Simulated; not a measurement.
# HfTa2: one candidate structure, part 2 of 2

Where does HfTa2 go from the start given, CaCl2 type (Pnnm, No. 58)?

DFT PBE, scalar-relativistic, plane waves, PAW. The steps go on from the part before.

### 4 Relaxing cell and atoms

File input.yaml:

```yaml
crystal:
  lattice:
    - [-1.4299496518, 2.5110094823, 4.1757355151]
    - [1.4299496518, -2.5110094823, 4.1757355151]
    - [1.4299496518, 2.5110094823, -4.1757355151]
  atoms:
    - { symbol: Hf, position: [0.0, 0.0, 0.0] }
    - { symbol: Ta, position: [0.6801793388, 0.1801793388, 0.5] }
    - { symbol: Ta, position: [0.3198206612, 0.8198206612, 0.5] }
basis:
  ecutwfc: 420
kpoints:
  mp_grid: { grid: [18, 18, 18] }
hamiltonian:
  xc: pbe
scf:
  occupations: { method: gaussian, width: 0.1 }
output:
  forces: true
  stress: true
  eigenvalues: true
relax:
  adjacent_minimum: "off"
  f_tol: 0.01
  max_steps: 80
  cell: { stress_tol: 0.05 }
```

Launch:

```sh
$ dft run input.yaml --threads 1 --pin off --max-ram 2560MiB --backend cpu --events-out ev --progress --plain --runs-dir out
```

Standard output:

```text
Warning: RAYON_NUM_THREADS=1 ignored (pool sized by the plan → 1); use --threads N
Engine: dft, x86_64-unknown-linux-gnu
Pseudopotentials: kind: paw
Pseudopotential: Hf, paw, valence charge 26, recommended cutoff 420 eV (normal), Hf.paw
Pseudopotential: Ta, paw, valence charge 13, recommended cutoff 420 eV (normal), Ta.paw
Functional definition: PBE
  parameter kappa = 0.804
  parameter beta = 0.06672455060314922
  exchange = pbe_x(kappa = kappa, mu = beta*pi^2/3)
  correlation = pbe_c(beta = beta)
Crystal: 3 atoms, lattice volume = 59.974 Å³
Basis set: ecut = 420 eV, 1189 PW (Γ), exchange–correlation on 72×72×72 points (8 copies of the dense FFT grid, shifted against one another)
Bands: 32, of which v1, the nominal top of the filled ones, is band 26 counted from 1 (25 counted from 0)
Symmetry: 8 space group operations
Space group: Immm (ITA 71), of the structure as read, at distance tolerance 3.9e-5 Å
k-points: 865 of 5832
Non-local potential: Hf, projectors of the file, l = 0: 3, l = 1: 2, l = 2: 2, l = 3: 3
Non-local potential: Ta, projectors of the file, l = 0: 3, l = 1: 2, l = 2: 2, l = 3: 1
PAW form: soft (Blöchl's): semilocal exchange-correlation on the pseudo side does not see the compensation charge
PAW one-centre angular grid: Hf, 590 points (default); XC on 64 Gauss nodes
PAW one-centre angular grid: Ta, 590 points (default); XC on 64 Gauss nodes
Initial density: superposition of atomic densities (neutral atoms: chi_scale 0, normalization atom), corrected by the library's trained network
Initial wavefunctions: pseudopotential atomic-orbital guess
Functional: x = pbe(κ = 0.804, μ = 0.2195149727645171), c = pbe(β = 0.06672455060314922)
SCF iter   1: F=—  HF=-35584.918138 eV  |F-HF|=—  |Δ(HF+E_count)|=         —  Δρ=5.82e-3  dr2=3.52e-2  ethr=1.77e-3  ⟨swp⟩=4.9  Hψ=112069  notcnv=0
preconditioner: auto → Kerker (q_TF=auto, 2.664 Å⁻¹)  [metal: Δε(μ)=0.004 eV  Ē_g=8.786 eV  σ=0.100 eV  W_gap=0.02  n_scr=20 (ndim 8)  ℏωp=25.4 eV  f_vac=0.000  D(μ)=3.00/eV (n_scr^D=32)]
SCF iter   2: F=—  HF=-35584.914825 eV  |F-HF|=—  |Δ(HF+E_count)|=   3.31e-3  Δρ=3.26e-3  dr2=1.02e-2  ethr=6.77e-5  ⟨swp⟩=1.1  Hψ=34761  notcnv=0
SCF iter   3: F=—  HF=-35584.913490 eV  |F-HF|=—  |Δ(HF+E_count)|=   1.33e-3  Δρ=4.67e-4  dr2=1.31e-4  ethr=1.96e-5  ⟨swp⟩=2.0  Hψ=31586  notcnv=0  defer=1
SCF iter   4: F=—  HF=-35584.913446 eV  |F-HF|=—  |Δ(HF+E_count)|=   4.32e-5  Δρ=3.02e-4  dr2=5.94e-5  ethr=2.52e-7  ⟨swp⟩=2.0  Hψ=47575  notcnv=0  defer=1
SCF iter   5: F=—  HF=-35584.913422 eV  |F-HF|=—  |Δ(HF+E_count)|=   2.42e-5  Δρ=1.33e-4  dr2=1.30e-5  ethr=1.14e-7  ⟨swp⟩=2.0  Hψ=33191  notcnv=0  defer=1
SCF iter   6: F=—  HF=-35584.913416 eV  |F-HF|=—  |Δ(HF+E_count)|=   6.29e-6  Δρ=2.99e-5  dr2=8.25e-7  ethr=2.50e-8  ⟨swp⟩=2.1  Hψ=46398  notcnv=0  defer=1
SCF iter   7: F=-35584.913415 eV  HF=-35584.913415 eV  |F-HF|=1.54e-8  |Δ(HF+E_count)|=   6.23e-7  Δρ=5.25e-6  dr2=2.25e-8  ethr=1.92e-10  ⟨swp⟩=8.4  Hψ=115556  notcnv=0
SCF 1 converged in 7 iterations: F = -35584.913415 eV  dr2 = 2.25e-8
relax step   1: F+E_penalty+E_count = -35584.91341523 eV  Δ(F+E_penalty+E_count) = +0.000e0 eV  max|allowed force component| = 1.434e-2 eV/Å  Δτ_max = 0.0000 Å  P = -0.105 GPa  Ω = 59.974 Å³  (7 SCF iters, dr2 threshold 1.00e-7 eV, accepted)
Crystal: 3 atoms, lattice volume = 59.855 Å³
Basis set: ecut = 420 eV, 1175 PW (Γ), exchange–correlation on 72×72×72 points (8 copies of the dense FFT grid, shifted against one another)
Initial density: handed on by an earlier stage of this run
Initial wavefunctions: those handed on with the density
iter 1 solved again at ethr=1.88e-6 eV; its pass at ethr=3.10e-3 eV (dr2=9.78e-4 eV) is discarded
SCF iter   1: F=—  HF=-35584.914208 eV  |F-HF|=—  |Δ(HF+E_count)|=         —  Δρ=1.27e-3  dr2=1.32e-3  ethr=1.88e-6  ⟨swp⟩=2.1  Hψ=135442  notcnv=0
preconditioner: auto → Kerker (q_TF=auto, 2.665 Å⁻¹)  [metal: Δε(μ)=0.001 eV  Ē_g=8.820 eV  σ=0.100 eV  W_gap=0.01  n_scr=20 (ndim 8)  ℏωp=25.4 eV  f_vac=0.000  D(μ)=3.07/eV (n_scr^D=34)]
SCF iter   2: F=—  HF=-35584.913941 eV  |F-HF|=—  |Δ(HF+E_count)|=   2.67e-4  Δρ=6.93e-4  dr2=4.28e-4  ethr=1.88e-6  ⟨swp⟩=1.1  Hψ=27808  notcnv=0
SCF iter   3: F=—  HF=-35584.913811 eV  |F-HF|=—  |Δ(HF+E_count)|=   1.30e-4  Δρ=8.05e-5  dr2=5.19e-6  ethr=8.22e-7  ⟨swp⟩=2.0  Hψ=32071  notcnv=0
SCF iter   4: F=—  HF=-35584.913813 eV  |F-HF|=—  |Δ(HF+E_count)|=   2.23e-6  Δρ=1.72e-5  dr2=1.11e-7  ethr=9.98e-9  ⟨swp⟩=2.0  Hψ=40330  notcnv=0
iter 5 did not close the SCF: its close was put off for the readings that it lacked (scf_convergence_deferred on its scf_iter line)
SCF iter   5: F=-35584.913813 eV  HF=-35584.913813 eV  |F-HF|=1.69e-7  |Δ(HF+E_count)|=   6.77e-8  Δρ=1.13e-5  dr2=6.67e-8  ethr=2.13e-10  ⟨swp⟩=2.1  Hψ=49051  notcnv=0
SCF iter   6: F=-35584.913813 eV  HF=-35584.913813 eV  |F-HF|=2.22e-8  |Δ(HF+E_count)|=   4.31e-8  Δρ=4.84e-6  dr2=1.13e-8  ethr=1.28e-10  ⟨swp⟩=2.3  Hψ=92295  notcnv=0
SCF 2 converged in 6 iterations: F = -35584.913813 eV  dr2 = 1.13e-8
relax step   2: F+E_penalty+E_count = -35584.91381307 eV  Δ(F+E_penalty+E_count) = -3.978e-4 eV  max|allowed force component| = 1.849e-2 eV/Å  Δτ_max = 0.0031 Å  P = +0.217 GPa  Ω = 59.855 Å³  energy of the carried Pulay correction = +3.844e-5 eV  (6 SCF iters, dr2 threshold 3.00e-7 eV, accepted)
Crystal: 3 atoms, lattice volume = 60.015 Å³
iter 1 solved again at ethr=6.63e-7 eV; its pass at ethr=3.10e-3 eV (dr2=3.45e-4 eV) is discarded
SCF iter   1: F=—  HF=-35584.913944 eV  |F-HF|=—  |Δ(HF+E_count)|=         —  Δρ=5.32e-4  dr2=3.65e-4  ethr=6.63e-7  ⟨swp⟩=2.0  Hψ=131291  notcnv=0
preconditioner: auto → Kerker (q_TF=auto, 2.664 Å⁻¹)  [metal: Δε(μ)=0.003 eV  Ē_g=8.815 eV  σ=0.100 eV  W_gap=0.01  n_scr=20 (ndim 8)  ℏωp=25.4 eV  f_vac=0.000  D(μ)=3.08/eV (n_scr^D=34)]
SCF iter   2: F=—  HF=-35584.913885 eV  |F-HF|=—  |Δ(HF+E_count)|=   5.98e-5  Δρ=3.05e-4  dr2=1.30e-4  ethr=6.63e-7  ⟨swp⟩=1.0  Hψ=27708  notcnv=0
SCF iter   3: F=—  HF=-35584.913854 eV  |F-HF|=—  |Δ(HF+E_count)|=   3.04e-5  Δρ=3.92e-5  dr2=1.80e-6  ethr=2.50e-7  ⟨swp⟩=2.0  Hψ=32960  notcnv=0
SCF iter   4: F=—  HF=-35584.913854 eV  |F-HF|=—  |Δ(HF+E_count)|=   4.39e-7  Δρ=1.26e-5  dr2=9.28e-8  ethr=3.47e-9  ⟨swp⟩=2.0  Hψ=40200  notcnv=0
iter 5 did not close the SCF: its close was put off for the readings that it lacked (scf_convergence_deferred on its scf_iter line)
SCF iter   5: F=-35584.913854 eV  HF=-35584.913854 eV  |F-HF|=3.52e-8  |Δ(HF+E_count)|=   1.83e-7  Δρ=9.17e-6  dr2=5.67e-8  ethr=1.79e-10  ⟨swp⟩=2.1  Hψ=48563  notcnv=0
SCF iter   6: F=-35584.913854 eV  HF=-35584.913854 eV  |F-HF|=1.96e-9  |Δ(HF+E_count)|=   9.32e-9  Δρ=2.62e-6  dr2=5.09e-9  ethr=1.09e-10  ⟨swp⟩=2.6  Hψ=86660  notcnv=0
SCF 3 converged in 6 iterations: F = -35584.913854 eV  dr2 = 5.09e-9
relax step   3: F+E_penalty+E_count = -35584.91385360 eV  Δ(F+E_penalty+E_count) = -4.053e-5 eV  max|allowed force component| = 2.454e-2 eV/Å  Δτ_max = 0.0029 Å  P = -0.229 GPa  Ω = 60.015 Å³  energy of the carried Pulay correction = -1.338e-5 eV  (6 SCF iters, dr2 threshold 3.00e-7 eV, accepted)
Crystal: 3 atoms, lattice volume = 59.932 Å³
Basis set: ecut = 420 eV, 1173 PW (Γ), exchange–correlation on 72×72×72 points (8 copies of the dense FFT grid, shifted against one another)
iter 1 solved again at ethr=1.31e-7 eV; its pass at ethr=3.10e-3 eV (dr2=6.83e-5 eV) is discarded
SCF iter   1: F=—  HF=-35584.914009 eV  |F-HF|=—  |Δ(HF+E_count)|=         —  Δρ=2.45e-4  dr2=6.88e-5  ethr=1.31e-7  ⟨swp⟩=2.2  Hψ=131466  notcnv=0
preconditioner: auto → Kerker (q_TF=auto, 2.664 Å⁻¹)  [metal: Δε(μ)=0.000 eV  Ē_g=8.817 eV  σ=0.100 eV  W_gap=0.00  n_scr=20 (ndim 8)  ℏωp=25.4 eV  f_vac=0.000  D(μ)=3.06/eV (n_scr^D=34)]
SCF iter   2: F=—  HF=-35584.914003 eV  |F-HF|=—  |Δ(HF+E_count)|=   6.16e-6  Δρ=1.46e-4  dr2=2.56e-5  ethr=1.31e-7  ⟨swp⟩=1.0  Hψ=27680  notcnv=0
SCF iter   3: F=—  HF=-35584.913997 eV  |F-HF|=—  |Δ(HF+E_count)|=   6.38e-6  Δρ=2.27e-5  dr2=6.18e-7  ethr=4.93e-8  ⟨swp⟩=2.0  Hψ=33547  notcnv=0
SCF iter   4: F=—  HF=-35584.913997 eV  |F-HF|=—  |Δ(HF+E_count)|=   9.41e-8  Δρ=9.44e-6  dr2=5.03e-8  ethr=1.19e-9  ⟨swp⟩=2.0  Hψ=40016  notcnv=0
iter 5 did not close the SCF: its close was put off for the readings that it lacked (scf_convergence_deferred on its scf_iter line)
SCF iter   5: F=-35584.913996 eV  HF=-35584.913996 eV  |F-HF|=7.19e-9  |Δ(HF+E_count)|=   1.19e-7  Δρ=5.90e-6  dr2=1.93e-8  ethr=9.68e-11  ⟨swp⟩=2.1  Hψ=48617  notcnv=0
SCF iter   6: F=-35584.913996 eV  HF=-35584.913996 eV  |F-HF|=5.09e-10  |Δ(HF+E_count)|=   1.67e-9  Δρ=1.29e-6  dr2=1.21e-9  ethr=3.72e-11  ⟨swp⟩=2.0  Hψ=77535  notcnv=0
SCF 4 converged in 6 iterations: F = -35584.913996 eV  dr2 = 1.21e-9
relax step   4: F+E_penalty+E_count = -35584.91399649 eV  Δ(F+E_penalty+E_count) = -1.429e-4 eV  max|allowed force component| = 1.376e-3 eV/Å  Δτ_max = 0.0016 Å  P = +0.007 GPa  Ω = 59.932 Å³  energy of the carried Pulay correction = +1.349e-5 eV  (6 SCF iters, dr2 threshold 2.94e-7 eV, accepted)
Initial wavefunctions: pseudopotential atomic-orbital guess (no wavefunctions were taken with the density)
iter 1 solved again at ethr=2.72e-8 eV; its pass at ethr=3.10e-3 eV (dr2=1.41e-5 eV) is discarded
SCF iter   1: F=—  HF=-35584.913985 eV  |F-HF|=—  |Δ(HF+E_count)|=         —  Δρ=3.86e-5  dr2=2.10e-8  ethr=2.72e-8  ⟨swp⟩=3.7  Hψ=175279  notcnv=0
preconditioner: auto → Kerker (q_TF=auto, 2.664 Å⁻¹)  [metal: Δε(μ)=0.001 eV  Ē_g=8.816 eV  σ=0.100 eV  W_gap=0.00  n_scr=20 (ndim 8)  ℏωp=25.4 eV  f_vac=0.000  D(μ)=3.06/eV (n_scr^D=34)]
SCF iter   2: F=—  HF=-35584.913991 eV  |F-HF|=—  |Δ(HF+E_count)|=   5.20e-6  Δρ=1.96e-5  dr2=5.78e-9  ethr=4.04e-11  ⟨swp⟩=2.3  Hψ=50266  notcnv=0
SCF iter   3: F=—  HF=-35584.913991 eV  |F-HF|=—  |Δ(HF+E_count)|=   4.77e-7  Δρ=5.07e-7  dr2=1.59e-10  ethr=1.11e-11  ⟨swp⟩=2.0  Hψ=48346  notcnv=0
SCF iter   4: F=—  HF=-35584.913991 eV  |F-HF|=—  |Δ(HF+E_count)|=  7.28e-11  Δρ=2.57e-7  dr2=4.21e-11  ethr=1.00e-12  ⟨swp⟩=2.0  Hψ=33735  notcnv=0
iter 5 did not close the SCF: its close was put off for the readings that it lacked (scf_convergence_deferred on its scf_iter line)
SCF iter   5: F=-35584.913991 eV  HF=-35584.913991 eV  |F-HF|=7.28e-12  |Δ(HF+E_count)|=  2.91e-11  Δρ=1.21e-7  dr2=1.21e-11  ethr=1.00e-12  ⟨swp⟩=1.0  Hψ=27680  notcnv=0
iter 6 did not close the SCF: its close was put off for the readings that it lacked (scf_convergence_deferred on its scf_iter line)
SCF iter   6: F=-35584.913991 eV  HF=-35584.913991 eV  |F-HF|=0.00e0  |Δ(HF+E_count)|=  7.28e-12  Δρ=3.37e-8  dr2=7.50e-13  ethr=1.00e-12  ⟨swp⟩=1.0  Hψ=27680  notcnv=0
iter 7 did not close the SCF: its close was put off for the readings that it lacked (scf_convergence_deferred on its scf_iter line)
SCF iter   7: F=-35584.913991 eV  HF=-35584.913991 eV  |F-HF|=7.28e-12  |Δ(HF+E_count)|=    0.00e0  Δρ=8.84e-9  dr2=4.22e-14  ethr=1.00e-12  ⟨swp⟩=1.0  Hψ=27680  notcnv=0
iter 8 did not close the SCF: its close was put off for the readings that it lacked (scf_convergence_deferred on its scf_iter line)
SCF iter   8: F=-35584.913991 eV  HF=-35584.913991 eV  |F-HF|=7.28e-12  |Δ(HF+E_count)|=    0.00e0  Δρ=3.23e-9  dr2=4.86e-15  ethr=1.00e-12  ⟨swp⟩=1.0  Hψ=27680  notcnv=0
SCF iter   9: F=-35584.913991 eV  HF=-35584.913991 eV  |F-HF|=1.46e-11  |Δ(HF+E_count)|=  7.28e-12  Δρ=1.22e-9  dr2=7.06e-16  ethr=1.00e-12  ⟨swp⟩=2.0  Hψ=80229  notcnv=0
SCF 5 converged in 9 iterations: F = -35584.913991 eV  dr2 = 7.06e-16
relax step   5: F+E_penalty+E_count = -35584.91399101 eV  Δ(F+E_penalty+E_count) = +5.477e-6 eV  max|allowed force component| = 1.383e-3 eV/Å  Δτ_max = 0.0000 Å  P = +0.008 GPa  Ω = 59.932 Å³  stress off target by 2.46e-2 GPa  SCF on the basis re-selected at this cell (its energy is not comparable with the rows above)  (9 SCF iters)
basis re-selected at this cell: Δ(F+E_penalty+E_count) = +5.477e-6 eV, ΔP = +0.000 GPa vs the last step (what re-selecting the basis moved, of the pressure what is left beyond the Pulay correction that the steps carried, after the strain that the cell walked since its last selection, with what the two solves' SCF thresholds leave and, on support functions, any second-order correction that the steps lacked; it is no measure of the basis error at this ecutwfc). This SCF's stress stands 2.46e-2 GPa from its target on what of the cell is left free (relax.cell.stress_tol is 5.00e-2 GPa) and its largest allowed force component is 1.38e-3 eV/Å (relax.f_tol is 1.00e-2 eV/Å): within both
SCF converged after 9 iterations
Free energy (F): -35584.913991 eV
Harris-Foulkes:  -35584.913991 eV  (|F-HF|=1.46e-11)
Internal energy: -35584.898691 eV  (E = F + TS)
E sigma→0 (E₀):  -35584.906341 eV
Entropy (-TS):   -0.015300 eV (-5.100 meV/atom)
Fermi energy:    18.621940 eV
--- Per-component energies (eV) ---
  E_band       = -202.352368
  E_kinetic    = 1156.460514
  E_local      = -6962.339635  (includes V_loc(G=0)·N_el)
  E_nonlocal   = -1214.738426
  E_hartree    = 3149.007570
  E_xc         = -736.889181
  E_vxc        = -674.099294  (∫ρ·V_xc dr)
  E_paw        = -23721.534523  (= ΣΔE_a)
  E_vpaw       = 1194.349027  (= ΣTr[D̂ρ^β])
  E_aug_tail   = 0.000307  (compensation charges beyond the density's cutoff)
  E_ewald      = -7254.865317
  E_smearing   = -0.015300  (= −TS)
  E_closure    = 0.000000  (closes the sum)
  Σ components = -35584.913991   (vs F -35584.913991, Δ=0.00e0)
--- Forces (eV/Å), atoms counted from 1 ---
  atom   1  Hf     0.00000000     0.00000000     0.00000000
  atom   2  Ta    -0.00000000    -0.00000000    -0.00138252
  atom   3  Ta     0.00000000     0.00000000     0.00138252
  max |Σ_I F_I| component: 2.17e-19 eV/Å
--- Stress (GPa, compression-positive) ---
       -0.023133      -0.000000      -0.000000
       -0.000000       0.021165       0.000000
       -0.000000       0.000000       0.024562
  P = ⅓ Tr σ = 0.0075 GPa (0.075 kbar)
--- Band table (eV; the first three rows and the last of 865) ---
  k-point 0: bands = ["-48.8899", "-48.8435", "-42.7857", "-15.5852", "-15.5642", "-15.3155", "-15.2005", "-15.0079", "-14.9334", "-11.5122", "-11.4686", "-11.0189", "7.2168", "7.2332", "7.2837", "7.2867", "7.2908", "7.2981", "7.3097", "10.9810", "15.9197", "16.3687", "17.1335", "17.5581", "17.7563", "18.0712", "18.1795", "20.1955", "20.1991", "20.4432", "21.6374", "21.7794"]
  k-point 1: bands = ["-48.8878", "-48.8424", "-42.7834", "-15.5785", "-15.5630", "-15.3106", "-15.2019", "-15.0317", "-14.9604", "-11.5092", "-11.4651", "-11.0541", "7.2186", "7.2352", "7.2829", "7.2856", "7.2909", "7.2981", "7.3060", "11.0995", "16.0437", "16.3745", "17.1510", "17.5973", "17.6454", "18.1318", "18.1896", "20.1456", "20.2289", "20.3920", "21.6026", "21.6672"]
  k-point 2: bands = ["-48.8819", "-48.8394", "-42.7768", "-15.5595", "-15.5594", "-15.2975", "-15.2075", "-15.0988", "-15.0364", "-11.5003", "-11.4552", "-11.1543", "7.2241", "7.2412", "7.2807", "7.2819", "7.2913", "7.2965", "7.2982", "11.4454", "16.3472", "16.3972", "17.1653", "17.3215", "17.9148", "18.1104", "18.2929", "19.9629", "20.2757", "20.3130", "21.2033", "21.7915"]
  k-point 864: bands = ["-48.8769", "-48.8562", "-42.7865", "-15.6437", "-15.5295", "-15.3269", "-15.1471", "-15.0289", "-14.9140", "-11.5067", "-11.4965", "-11.0155", "7.2166", "7.2341", "7.2829", "7.2855", "7.2925", "7.2953", "7.3106", "13.4731", "13.9820", "14.4786", "16.2209", "17.3032", "18.2590", "18.6354", "18.6461", "19.3339", "21.0961", "21.4850", "21.6773", "21.7271"]
--- Relaxed structure (4 steps of the walk, 4 accepted, 1 SCFs on fresh bases) ---
  F+E_penalty+E_count = -35584.91399101 eV   max|allowed force component| = 1.383e-3 eV/Å   (the final SCF, on the basis selected at the relaxed cell)
  cell:  # Å, volume = 59.9322 Å³
    - [-1.425933039506265, 2.5084183423266593, 4.188908273481184]
    - [1.425933039506265, -2.5084183423266593, 4.188908273481184]
    - [1.425933039506265, 2.5084183423266593, -4.188908273481184]
  atoms:
    - { symbol: Hf, position: [-2.596434013995593e-20, -2.596434013995593e-20, 0.0] }
    - { symbol: Ta, position: [0.6803953406160648, 0.18039534061606471, 0.49999999999999994] }
    - { symbol: Ta, position: [0.3196046593839354, 0.8196046593839352, 0.4999999999999999] }
```

Run time: 3.5 min. Hardware: 1 thread of Intel Xeon 6975P-C (Granite Rapids), shared host; peak memory 1.4 GiB.

Relaxation path:

| step | E - E(step 1) (eV/cell) | largest force component (eV/Å) | pressure (GPa) | volume (Å³) |
| --- | --- | --- | --- | --- |
| 1 | 0.0000 | 0.0143 | -0.11 | 59.97 |
| 2 | -0.0004 | 0.0185 | 0.22 | 59.86 |
| 3 | -0.0004 | 0.0245 | -0.23 | 60.02 |
| 4 | -0.0006 | 0.0014 | 0.01 | 59.93 |
| 5 | -0.0006 | 0.0014 | 0.01 | 59.93 |

Step 1 is the start. Step 5 repeats the geometry before it on a plane-wave basis chosen anew for that cell, so its energy need not be comparable with the rows above.

Lengths and angles in the start's conventional setting:

|  | before | after | change |
| --- | --- | --- | --- |
| a (Å) | 2.860 | 2.852 | -0.3 % |
| b (Å) | 5.022 | 5.017 | -0.1 % |
| c (Å) | 8.351 | 8.378 | +0.3 % |
| volume (Å³/atom) | 19.99 | 19.98 | -0.1 % |
| shortest distance (Å) | 2.860 | 2.852 | -0.3 % |
| space group (0.01 Å) | Immm | Immm | same |

Forces and stress were held to the start's 8 operations: a distortion of lower symmetry was not tested.

### 5 Variant: ecutwfc 18.4 Ry, dr2_threshold 1.0e-06, chi_scale 0.0

File input.yaml:

```yaml
crystal:
  lattice:
    - [-1.4259330395, 2.5084183423, 4.1889082735]
    - [1.4259330395, -2.5084183423, 4.1889082735]
    - [1.4259330395, 2.5084183423, -4.1889082735]
  atoms:
    - { symbol: Hf, position: [0.0, 0.0, 0.0] }
    - { symbol: Ta, position: [0.6803953406, 0.1803953406, 0.5] }
    - { symbol: Ta, position: [0.3196046594, 0.8196046594, 0.5] }
basis:
  ecutwfc: "18.4 Ry"
kpoints:
  mp_grid: { grid: [18, 18, 18] }
hamiltonian:
  xc: pbe
scf:
  occupations: { method: gaussian, width: 0.1 }
  convergence: { dr2_threshold: 1.0e-06 }
  initial_density: { chi_scale: 0.0 }
output:
  forces: true
  eigenvalues: true
  stress: true
```

Launch:

```sh
$ dft run input.yaml --threads 1 --pin off --max-ram 2560MiB --backend cpu --events-out ev --progress --plain --runs-dir out
```

Standard output, cut to the lines that bear on the results:

```text
Warning: basis.ecutwfc = 250.34475346308957 eV is below the records' recommended 420 eV, and the density's cutoff is lower with it unless basis.ecutrho_ratio is high enough to keep the records' density cutoff: compare with a run at a higher cutoff
Warning: scf.convergence.dr2_threshold = 1e-6 eV is looser than this run's default, which is 1e-7 eV or tighter. The error in the forces grows as the threshold's square root, so leave the key out unless less accurate forces are enough
Warning: output.stress: scf.convergence.dr2_threshold = 1e-6 eV is looser than the 3e-10 eV advised for a printed stress (1e-10 eV for each atom of the cell: 3). What an SCF threshold leaves in a stress goes as its square root, and in the free energy as the threshold itself, and one [...]
Warning: RAYON_NUM_THREADS=1 ignored (pool sized by the plan → 1); use --threads N
[...]
[... 4 set-up lines as earlier in the session ...]
[...]
Crystal: 3 atoms, lattice volume = 59.932 Å³
Basis set: ecut = 250.34475346308957 eV, 559 PW (Γ), exchange–correlation on 54×54×54 points (8 copies of the dense FFT grid, shifted against one another)
Bands: 32, of which v1, the nominal top of the filled ones, is band 26 counted from 1 (25 counted from 0)
[... 2 set-up lines as earlier in the session ...]
k-points: 865 of 5832
[...]
SCF iter   1: F=—  HF=-35584.452680 eV  |F-HF|=—  |Δ(HF+E_count)|=         —  Δρ=4.33e-2  dr2=1.32e0  ethr=3.10e-3  ⟨swp⟩=4.4  Hψ=87954  notcnv=0
[...]
SCF iter   7: F=-35583.774347 eV  HF=-35583.774347 eV  |F-HF|=8.16e-8  |Δ(HF+E_count)|=   8.86e-7  Δρ=1.56e-5  dr2=1.82e-7  ethr=1.92e-9  ⟨swp⟩=8.7  Hψ=103844  notcnv=0
[...]
SCF converged after 7 iterations
Free energy (F): -35583.774347 eV
[...]
E sigma→0 (E₀):  -35583.766668 eV
Entropy (-TS):   -0.015358 eV (-5.119 meV/atom)
Fermi energy:    18.597675 eV
[...]
--- Forces (eV/Å), atoms counted from 1 ---
  atom   1  Hf     0.00000000     0.00000000     0.00000000
  atom   2  Ta    -0.00000000    -0.00000000     0.01858985
  atom   3  Ta     0.00000000     0.00000000    -0.01858985
[...]
--- Stress (GPa, compression-positive) ---
       -0.207459      -0.000000      -0.000000
       -0.000000      -0.155849       0.000000
       -0.000000       0.000000      -0.051655
  P = ⅓ Tr σ = -0.1383 GPa (-1.383 kbar)
--- Band table (eV; the first three rows and the last of 865) ---
[...]
```

It took 21 s on 1 thread of Intel Xeon 6975P-C (Granite Rapids), shared host; peak memory 0.84 GiB.

| run | ending | energy change | pressure (GPa) | gap (eV) | force (eV/Å) | cycles | time |
| --- | --- | --- | --- | --- | --- | --- | --- |
| step 4 | converged | 0 | 0.0 | 0.00 | 0.00 | - | 3.5 min |
| variant | converged | +379.9 meV/atom | -0.1 | 0.00 | 0.02 | 7 | 21 s |

Changing the cutoff, convergence setting and start moves the energy by +379.9 meV/atom. The lower cutoff gives the higher energy: the smaller basis describes the state less well. The log warns that the cutoff is under what these potentials recommend, so the shift is basis error. The variant is not converged in its settings.

### 6 Results

What follows sums up all 2 parts. Changes of volume or cell count from the first structure of part 1.

Formation energies count from the elements, computed with the same settings in runs not shown here.

| quantity | value |
| --- | --- |
| cell (conventional) | a = 2.852 Å, b = 5.017 Å, c = 8.378 Å, α = 90.00°, β = 90.00°, γ = 90.00° |
| space group | Immm (No. 71) |
| volume | 19.98 Å³/atom |
| gap on the mesh | none (metal) |
| formation energy from the elements | +0.319 eV/atom |

The structure ended in another space group than at the start: Pnnm to Immm. The formation energy of +0.32 eV/atom is positive, so the elements lie lower than this structure; another structure of the compound can lie lower. The runs treat Hf, Ta without spin-orbit coupling.
